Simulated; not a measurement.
**ZnHN2 (element-swapped structure): how the settings move a single-point run**

Question: which choices in the input matter for ZnHN2 (element-swapped structure)?

Method: reference: DFT PBEsol, plane waves, PAW, scalar-relativistic, no spin polarisation.

## (1) The starting structure

Symmetry: R-3m, No. 166, trigonal system. Conventional cell: a = 3.453 Å, b = 3.453 Å, c = 13.061 Å, α = 90.00°, β = 90.00°, γ = 120.00°. Around Zn (site symmetry -3m) lie 6 N at 2.28 Å. Around N (site symmetry 3m) lie 1 H at 1.07 Å. H (site symmetry -3m) is surrounded by 2 N at 1.07 Å.

Coordinates:

```xyz
4
Lattice="1.7265 2.9904 0.0000 -1.7265 2.9904 0.0000 -1.7265 0.9968 4.3535" Properties=species:S:1:pos:R:3 pbc="T T T"
Zn   -0.0002    1.9937    2.1772
N    -1.7265    2.9904    1.0710
N     0.0000    3.9872    3.2826
H     0.0000    0.0000    0.0000
```

## (2) Baseline

Contents of input.yaml:

```yaml
crystal:
  lattice:
    - [1.726528, 2.990432, 0.0]
    - [-1.726528, 2.990432, 0.0]
    - [-1.726528, 0.996808, 4.353542]
  atoms:
    - { symbol: Zn, position: [0.5, 0.0, 0.5001] }
    - { symbol: "N", position: [0.082, 0.836, 0.246] }
    - { symbol: "N", position: [0.918, 0.164, 0.754] }
    - { symbol: H, position: [0.0, 0.0, 0.0] }
  symmetry: { tolerance: 0.0003 }
kpoints:
  mp_grid: { grid: [7, 7, 7], shift: [0, 0, 0] }
magnetization:
  spin_polarized: false
scf:
  occupations: { method: gaussian, width: 0.0154 }
hamiltonian:
  pseudopotentials: { kind: paw }
  xc: pbesol
basis:
  ecutwfc: 420
output:
  forces: true
  stress: true
  eigenvalues: true
  write_density: true
  write_potential: true
  elf: true
  volumetric_format: npy
```

Started as:

```console
$ dft run input.yaml --threads 1 --pin off --max-ram 2560MiB --backend cpu --events-out ev --progress --plain --runs-dir out
```

What it wrote (excerpt; [...] marks lines left out):

```text
Warning: the atoms were moved onto the symmetric positions of the space group found under crystal.symmetry.tolerance 3.0e-4 (fractional; no operation is sought that the atoms, as they stand in a round, miss by more than twice it, and no atom is moved by as much as it), and the run uses [...]
Warning: RAYON_NUM_THREADS=1 ignored (pool sized by the plan → 1); use --threads N
[...]
Pseudopotentials: kind: paw
Pseudopotential: Zn, paw, valence charge 12, recommended cutoff 420 eV (normal), Zn.paw
Pseudopotential: N, paw, valence charge 5, recommended cutoff 420 eV (normal), N.paw
Pseudopotential: H, paw, valence charge 1, recommended cutoff 420 eV (normal), H.paw
Functional definition: PBEsol
[...]
Crystal: 4 atoms, lattice volume = 44.955 Å³
Basis set: ecut = 420 eV, 855 PW (Γ), exchange–correlation on 48×48×72 points (8 copies of the dense FFT grid, shifted against one another)
Bands: 16, of which v1, the nominal top of the filled ones, is band 12 counted from 1 (11 counted from 0)
Symmetry: 12 space group operations
Space group: R-3m (ITA 166), of the structure as read, at distance tolerance 1.1e-3 Å
k-points: 44 of 343
[...]
SCF iter   1: F=—  HF=-4048.111391 eV  |F-HF|=—  |Δ(HF+E_count)|=         —  Δρ=1.45e-2  dr2=9.89e-2  ethr=1.77e-3  ⟨swp⟩=5.9  Hψ=3529  notcnv=0
[...]
SCF iter   7: F=-4048.088527 eV  HF=-4048.088527 eV  |F-HF|=2.00e-8  |Δ(HF+E_count)|=   4.93e-7  Δρ=9.19e-6  dr2=1.87e-8  ethr=4.35e-10  ⟨swp⟩=9.0  Hψ=5147  notcnv=0
[...]
SCF converged after 7 iterations
Free energy (F): -4048.088527 eV
[...]
E sigma→0 (E₀):  -4048.088396 eV
Entropy (-TS):   -0.000262 eV (-0.066 meV/atom)
Fermi energy:    3.777770 eV
[...]
--- Forces (eV/Å), atoms counted from 1 ---
  atom   1  Zn     0.00000000    -0.00000000     0.00000000
  atom   2  N      0.00000000    -0.00000158     5.14499117
  atom   3  N     -0.00000000     0.00000158    -5.14499117
  atom   4  H     -0.00000000     0.00000000     0.00000000
[...]
--- Stress (GPa, compression-positive) ---
      -19.924930       0.000000       0.000000
        0.000000     -19.924930      -0.000009
        0.000000      -0.000009      10.406385
  P = ⅓ Tr σ = -9.8145 GPa (-98.145 kbar)
--- Band table (eV; the first three rows and the last of 44) ---
  k-point 0: bands = ["-12.6960", "-7.8320", "-4.1668", "-2.1320", "-2.1320", "-1.7253", "-1.7253", "-1.4898", "2.9013", "2.9013", "4.3814", "4.3814", "4.9997", "7.5781", "11.6061", "14.1189"]
[...]
```

It took 2.9 s on 1 thread of Arm Neoverse V1, shared host; peak memory 0.32 GiB.

## (3) Variant: mixing.algorithm broyden, mixing.beta 0.1, n_extra_bands 4

input.yaml, as its differences from that of step 2:

```diff
@@ -17,2 +17,4 @@
   occupations: { method: gaussian, width: 0.0154 }
+  mixing: { algorithm: broyden, beta: 0.1 }
+  n_extra_bands: 4
 hamiltonian:
@@ -26,5 +28 @@
   eigenvalues: true
-  write_density: true
-  write_potential: true
-  elf: true
-  volumetric_format: npy
```

Started as:

```console
$ dft run input.yaml --threads 1 --pin off --max-ram 2560MiB --backend cpu --events-out ev --progress --plain --runs-dir out
```

What it wrote (excerpt; [...] marks lines left out):

```text
Warning: the atoms were moved onto the symmetric positions of the space group found under crystal.symmetry.tolerance 3.0e-4 (fractional; no operation is sought that the atoms, as they stand in a round, miss by more than twice it, and no atom is moved by as much as it), and the run uses [...]
Warning: RAYON_NUM_THREADS=1 ignored (pool sized by the plan → 1); use --threads N
scf.n_extra_bands = 4 over 12 filled bands (N_el = 23.0): the run solves 16 bands
[...]
Pseudopotentials: kind: paw
Pseudopotential: Zn, paw, valence charge 12, recommended cutoff 420 eV (normal), Zn.paw
Pseudopotential: N, paw, valence charge 5, recommended cutoff 420 eV (normal), N.paw
Pseudopotential: H, paw, valence charge 1, recommended cutoff 420 eV (normal), H.paw
Functional definition: PBEsol
[...]
Crystal: 4 atoms, lattice volume = 44.955 Å³
Basis set: ecut = 420 eV, 855 PW (Γ), exchange–correlation on 48×48×72 points (8 copies of the dense FFT grid, shifted against one another)
[...]
SCF converged after 10 iterations
Stability not checked: this state was not tested for a lower state beside it, because the mixer in use, unlike msr1, does not test its closes by its own steps (another_mixer; see scf.mixing.algorithm and scf.lower_state_search)
Free energy (F): -4048.088527 eV
[...]
E sigma→0 (E₀):  -4048.088396 eV
Entropy (-TS):   -0.000263 eV (-0.066 meV/atom)
Fermi energy:    3.777881 eV
[...]
--- Forces (eV/Å), atoms counted from 1 ---
  atom   1  Zn     0.00000000    -0.00000000     0.00000000
  atom   2  N      0.00000000    -0.00000158     5.14516557
  atom   3  N     -0.00000000     0.00000158    -5.14516557
  atom   4  H      0.00000000    -0.00000000     0.00000000
[...]
--- Stress (GPa, compression-positive) ---
      -19.925609       0.000000       0.000000
        0.000000     -19.925609      -0.000009
        0.000000      -0.000009      10.407165
  P = ⅓ Tr σ = -9.8147 GPa (-98.147 kbar)
--- Band table (eV; the first three rows and the last of 44) ---
  k-point 0: bands = ["-12.6959", "-7.8319", "-4.1668", "-2.1317", "-2.1317", "-1.7250", "-1.7250", "-1.4895", "2.9014", "2.9014", "4.3816", "4.3816", "4.9998", "7.5782", "11.6061", "14.1190"]
[...]
```

Run time: 2.6 s. Hardware: 1 thread of Arm Neoverse V1, shared host; peak memory 0.31 GiB.

With the changed mixing the energy agrees within 0.5 meV/atom.

## (4) Changed: mp_grid.grid [5, 5, 5], lower_state_search off

input.yaml, as its differences from that of step 2:

```diff
@@ -12,3 +12,3 @@
 kpoints:
-  mp_grid: { grid: [7, 7, 7], shift: [0, 0, 0] }
+  mp_grid: { grid: [5, 5, 5], shift: [0, 0, 0] }
 magnetization:
@@ -17,2 +17,3 @@
   occupations: { method: gaussian, width: 0.0154 }
+  lower_state_search: "off"
 hamiltonian:
@@ -26,5 +27 @@
   eigenvalues: true
-  write_density: true
-  write_potential: true
-  elf: true
-  volumetric_format: npy
```

Started as:

```console
$ dft run input.yaml --threads 1 --pin off --max-ram 2560MiB --backend cpu --events-out ev --progress --plain --runs-dir out
```

What it wrote (excerpt; [...] marks lines left out):

```text
Warning: the atoms were moved onto the symmetric positions of the space group found under crystal.symmetry.tolerance 3.0e-4 (fractional; no operation is sought that the atoms, as they stand in a round, miss by more than twice it, and no atom is moved by as much as it), and the run uses [...]
Warning: RAYON_NUM_THREADS=1 ignored (pool sized by the plan → 1); use --threads N
[...]
Pseudopotentials: kind: paw
Pseudopotential: Zn, paw, valence charge 12, recommended cutoff 420 eV (normal), Zn.paw
Pseudopotential: N, paw, valence charge 5, recommended cutoff 420 eV (normal), N.paw
Pseudopotential: H, paw, valence charge 1, recommended cutoff 420 eV (normal), H.paw
Functional definition: PBEsol
[...]
Crystal: 4 atoms, lattice volume = 44.955 Å³
Basis set: ecut = 420 eV, 855 PW (Γ), exchange–correlation on 48×48×72 points (8 copies of the dense FFT grid, shifted against one another)
Bands: 16, of which v1, the nominal top of the filled ones, is band 12 counted from 1 (11 counted from 0)
Symmetry: 12 space group operations
[...]
SCF iter   1: F=—  HF=-4048.095306 eV  |F-HF|=—  |Δ(HF+E_count)|=         —  Δρ=1.88e-2  dr2=1.29e-1  ethr=1.77e-3  ⟨swp⟩=5.9  Hψ=1548  notcnv=0
[...]
SCF iter   9: F=-4048.063668 eV  HF=-4048.063668 eV  |F-HF|=7.16e-9  |Δ(HF+E_count)|=   1.62e-7  Δρ=3.67e-6  dr2=3.29e-9  ethr=4.00e-10  ⟨swp⟩=3.5  Hψ=1339  notcnv=0
[...]
SCF converged after 9 iterations
Free energy (F): -4048.063668 eV
[...]
E sigma→0 (E₀):  -4048.063450 eV
Entropy (-TS):   -0.000436 eV (-0.109 meV/atom)
Fermi energy:    3.683385 eV
[...]
--- Forces (eV/Å), atoms counted from 1 ---
  atom   1  Zn     0.00000000     0.00000000     0.00000000
  atom   2  N      0.00000000    -0.00000157     5.11427408
  atom   3  N     -0.00000000     0.00000157    -5.11427408
  atom   4  H      0.00000000     0.00000000     0.00000000
[...]
--- Stress (GPa, compression-positive) ---
      -19.630324       0.000000      -0.000000
        0.000000     -19.630324      -0.000009
        0.000000      -0.000009       9.547027
  P = ⅓ Tr σ = -9.9045 GPa (-99.045 kbar)
--- Band table (eV; the first three rows and the last of 19) ---
  k-point 0: bands = ["-12.7304", "-7.8377", "-4.1918", "-2.1206", "-2.1206", "-1.7099", "-1.7099", "-1.4766", "2.9048", "2.9048", "4.3889", "4.3889", "4.9623", "7.5858", "11.6122", "14.1145"]
[...]
```

It took 1.6 s on 1 thread of Arm Neoverse V1, shared host; peak memory 0.28 GiB.

Changing the k-point mesh and search for lower states moves the energy by +6.2 meV/atom, and the largest force goes from 5.14 to 5.11 eV/Å.

## (5) Changed: mp_grid.grid [6, 6, 6], mixing.algorithm msr1, mixing.beta 0.05, mixing.ndim 4

input.yaml, as its differences from that of step 2:

```diff
@@ -12,3 +12,3 @@
 kpoints:
-  mp_grid: { grid: [7, 7, 7], shift: [0, 0, 0] }
+  mp_grid: { grid: [6, 6, 6], shift: [0, 0, 0] }
 magnetization:
@@ -17,2 +17,3 @@
   occupations: { method: gaussian, width: 0.0154 }
+  mixing: { algorithm: msr1, beta: 0.05, ndim: 4 }
 hamiltonian:
```

Started as:

```console
$ dft run input.yaml --threads 1 --pin off --max-ram 2560MiB --backend cpu --events-out ev --progress --plain --runs-dir out
```

What it wrote (excerpt; [...] marks lines left out):

```text
Warning: the atoms were moved onto the symmetric positions of the space group found under crystal.symmetry.tolerance 3.0e-4 (fractional; no operation is sought that the atoms, as they stand in a round, miss by more than twice it, and no atom is moved by as much as it), and the run uses [...]
Warning: RAYON_NUM_THREADS=1 ignored (pool sized by the plan → 1); use --threads N
[...]
Pseudopotentials: kind: paw
Pseudopotential: Zn, paw, valence charge 12, recommended cutoff 420 eV (normal), Zn.paw
Pseudopotential: N, paw, valence charge 5, recommended cutoff 420 eV (normal), N.paw
Pseudopotential: H, paw, valence charge 1, recommended cutoff 420 eV (normal), H.paw
Functional definition: PBEsol
[...]
Crystal: 4 atoms, lattice volume = 44.955 Å³
Basis set: ecut = 420 eV, 855 PW (Γ), exchange–correlation on 48×48×72 points (8 copies of the dense FFT grid, shifted against one another)
Bands: 16, of which v1, the nominal top of the filled ones, is band 12 counted from 1 (11 counted from 0)
Symmetry: 12 space group operations
[...]
SCF iter   1: F=—  HF=-4048.104992 eV  |F-HF|=—  |Δ(HF+E_count)|=         —  Δρ=1.51e-2  dr2=1.03e-1  ethr=1.77e-3  ⟨swp⟩=5.8  Hψ=2559  notcnv=0
[...]
SCF iter  10: F=-4048.081304 eV  HF=-4048.081304 eV  |F-HF|=5.46e-9  |Δ(HF+E_count)|=   3.38e-8  Δρ=6.27e-6  dr2=1.37e-8  ethr=4.35e-10  ⟨swp⟩=11.1  Hψ=3573  notcnv=0
[...]
SCF converged after 10 iterations
Free energy (F): -4048.081304 eV
[...]
E sigma→0 (E₀):  -4048.080943 eV
Entropy (-TS):   -0.000722 eV (-0.180 meV/atom)
Fermi energy:    3.753632 eV
[...]
--- Forces (eV/Å), atoms counted from 1 ---
  atom   1  Zn     0.00000000     0.00000000     0.00000000
  atom   2  N      0.00000000    -0.00000158     5.17370885
  atom   3  N     -0.00000000     0.00000158    -5.17370885
  atom   4  H     -0.00000000    -0.00000000     0.00000000
[...]
--- Stress (GPa, compression-positive) ---
      -19.950637       0.000000       0.000000
        0.000000     -19.950637      -0.000009
        0.000000      -0.000009      10.354181
  P = ⅓ Tr σ = -9.8490 GPa (-98.490 kbar)
--- Band table (eV; the first three rows and the last of 32) ---
  k-point 0: bands = ["-12.6985", "-7.8316", "-4.1687", "-2.1320", "-2.1320", "-1.7244", "-1.7244", "-1.4885", "2.9023", "2.9023", "4.3827", "4.3827", "4.9973", "7.5792", "11.6073", "14.1183"]
[...]
```

Wall time 2.5 s (1 thread of Arm Neoverse V1, shared host); peak memory 0.3 GiB.

Changing the k-point mesh and mixing moves the energy by +1.8 meV/atom, and the largest force goes from 5.14 to 5.17 eV/Å. Sampling errors of the energy have no fixed sign. Of the settings changed, the mesh is the one that moves energies this far.

## (6) Variant: scf.algorithm density_mixing, ecutwfc 18.4 Ry

input.yaml, as its differences from that of step 2:

```diff
@@ -17,2 +17,3 @@
   occupations: { method: gaussian, width: 0.0154 }
+  algorithm: density_mixing
 hamiltonian:
@@ -21,3 +22,3 @@
 basis:
-  ecutwfc: 420
+  ecutwfc: "18.4 Ry"
 output:
@@ -26,5 +27 @@
   eigenvalues: true
-  write_density: true
-  write_potential: true
-  elf: true
-  volumetric_format: npy
```

Started as:

```console
$ dft run input.yaml --threads 1 --pin off --max-ram 2560MiB --backend cpu --events-out ev --progress --plain --runs-dir out
```

What it wrote (excerpt; [...] marks lines left out):

```text
Warning: the atoms were moved onto the symmetric positions of the space group found under crystal.symmetry.tolerance 3.0e-4 (fractional; no operation is sought that the atoms, as they stand in a round, miss by more than twice it, and no atom is moved by as much as it), and the run uses [...]
Warning: basis.ecutwfc = 250.34475346308957 eV is below the records' recommended 420 eV, and the density's cutoff is lower with it unless basis.ecutrho_ratio is high enough to keep the records' density cutoff: compare with a run at a higher cutoff
Warning: RAYON_NUM_THREADS=1 ignored (pool sized by the plan → 1); use --threads N
[...]
Pseudopotentials: kind: paw
Pseudopotential: Zn, paw, valence charge 12, recommended cutoff 420 eV (normal), Zn.paw
Pseudopotential: N, paw, valence charge 5, recommended cutoff 420 eV (normal), N.paw
Pseudopotential: H, paw, valence charge 1, recommended cutoff 420 eV (normal), H.paw
Functional definition: PBEsol
[...]
Crystal: 4 atoms, lattice volume = 44.955 Å³
Basis set: ecut = 250.34475346308957 eV, 419 PW (Γ), exchange–correlation on 36×36×50 points (8 copies of the dense FFT grid, shifted against one another)
[...]
Symmetry: 12 space group operations
Space group: R-3m (ITA 166), of the structure as read, at distance tolerance 1.1e-3 Å
k-points: 44 of 343
[...]
SCF iter   1: F=—  HF=-4045.143046 eV  |F-HF|=—  |Δ(HF+E_count)|=         —  Δρ=3.75e-2  dr2=4.00e-1  ethr=1.77e-3  ⟨swp⟩=4.8  Hψ=3169  notcnv=0
[...]
SCF iter   8: F=-4044.883683 eV  HF=-4044.883683 eV  |F-HF|=2.94e-9  |Δ(HF+E_count)|=   4.28e-7  Δρ=5.38e-6  dr2=8.94e-9  ethr=4.35e-10  ⟨swp⟩=6.8  Hψ=3158  notcnv=0
[...]
SCF converged after 8 iterations
Free energy (F): -4044.883683 eV
[...]
E sigma→0 (E₀):  -4044.883556 eV
Entropy (-TS):   -0.000253 eV (-0.063 meV/atom)
Fermi energy:    3.764846 eV
[...]
--- Forces (eV/Å), atoms counted from 1 ---
  atom   1  Zn    -0.00000000     0.00000000     0.00000000
  atom   2  N      0.00000000    -0.00000162     5.29090829
  atom   3  N     -0.00000000     0.00000162    -5.29090829
  atom   4  H     -0.00000000    -0.00000000     0.00000000
[...]
--- Stress (GPa, compression-positive) ---
      -19.307371       0.000000       0.000000
        0.000000     -19.307371      -0.000010
        0.000000      -0.000010      12.290713
  P = ⅓ Tr σ = -8.7747 GPa (-87.747 kbar)
--- Band table (eV; the first three rows and the last of 44) ---
  k-point 0: bands = ["-12.9128", "-8.1216", "-4.2899", "-2.7574", "-2.7574", "-2.4162", "-2.4162", "-2.1312", "2.8920", "2.8920", "4.2749", "4.2749", "5.0476", "7.4839", "11.6060", "14.1451"]
[...]
```

Run time: 1.4 s. Hardware: 1 thread of Arm Neoverse V1, shared host; peak memory 0.27 GiB.

Changing the solver and cutoff moves the energy by +801.2 meV/atom, and the pressure goes from -9.8 to -8.8 GPa and the largest force goes from 5.14 to 5.29 eV/Å. The lower cutoff gives the higher energy: the smaller basis describes the state less well. The log warns that the cutoff is under what these potentials recommend, so the shift is basis error. These settings are too coarse to quote as the system's properties.

## (7) Comparison

| run | ending | energy change | pressure (GPa) | gap (eV) | force (eV/Å) | cycles | time |
| --- | --- | --- | --- | --- | --- | --- | --- |
| reference | converged | 0 | -9.8 | 0.00 | 5.14 | 7 | 2.9 s |
| 1: mixing.algorithm broyden, mixing.beta 0.1, n_extra_bands 4 | converged | 0.0 meV/atom | -9.8 | 0.00 | 5.15 | 10 | 2.6 s |
| 2: mp_grid.grid [5, 5, 5], lower_state_search off | converged | +6.2 meV/atom | -9.9 | 0.00 | 5.11 | 9 | 1.6 s |
| 3: mp_grid.grid [6, 6, 6], mixing.algorithm msr1, mixing.beta 0.05, mixing.ndim 4 | converged | +1.8 meV/atom | -9.8 | 0.00 | 5.17 | 10 | 2.5 s |
| 4: scf.algorithm density_mixing, ecutwfc 18.4 Ry | converged | +801.2 meV/atom | -8.8 | 0.00 | 5.29 | 8 | 1.4 s |

Times don't compare one to one where runs were asked for different outputs or read a saved state (see the inputs); cycles may leave out searches for a lower state.

Residual by cycle in the longest SCF loop of each run; runs are numbered as in the table. The quantity is the density residual dr2, in eV.

| cycle | reference | run 1 | run 2 | run 3 | run 4 |
| --- | --- | --- | --- | --- | --- |
| 1 | 0.0989 | 0.0989 | 0.129 | 0.103 | 0.4 |
| 2 | 0.00488 | 0.0832 | 0.0434 | 0.0975 | 0.802 |
| 3 | 0.00363 | 0.00235 | 0.0163 | 0.0207 | 0.0647 |
| 4 | 0.00101 | 0.00137 | 0.015 | 0.00331 | 0.00969 |
| 5 | 6.6e-5 | 3.6e-4 | 0.00336 | 5.7e-4 | 4.2e-4 |
| 6 | 2.4e-6 | 3.9e-5 | 2.5e-4 | 7.1e-5 | 1.0e-5 |
| 7 | 1.9e-8 | 1.8e-5 | 4.8e-6 | 2.0e-5 | 4.5e-7 |
| 8 | - | 1.9e-6 | 9.2e-8 | 3.2e-6 | 8.9e-9 |
| 9 | - | 1.9e-6 | 3.3e-9 | 1.1e-7 | - |
| 10 | - | 4.0e-8 | - | 1.4e-8 | - |

What this shows: Of the converged runs whose energies compare with the reference's, «scf.algorithm density_mixing, ecutwfc 18.4 Ry» moves the energy most (+801.2 meV/atom) and «mixing.algorithm broyden, mixing.beta 0.1, n_extra_bands 4» least (0.0 meV/atom). Run 4 ran under the cutoff that the potentials recommend, as the log warns, so basis error is mixed into its values.

Caveats on the reference run: it is run without spin, though an odd electron count or open d shells could carry moments; its mesh is coarse for a cell with so small a gap or none; the cell is far from equilibrium (-10 GPa, forces up to 5.1 eV/Å), so its values aren't those of the relaxed material; the structure is made up and not relaxed.
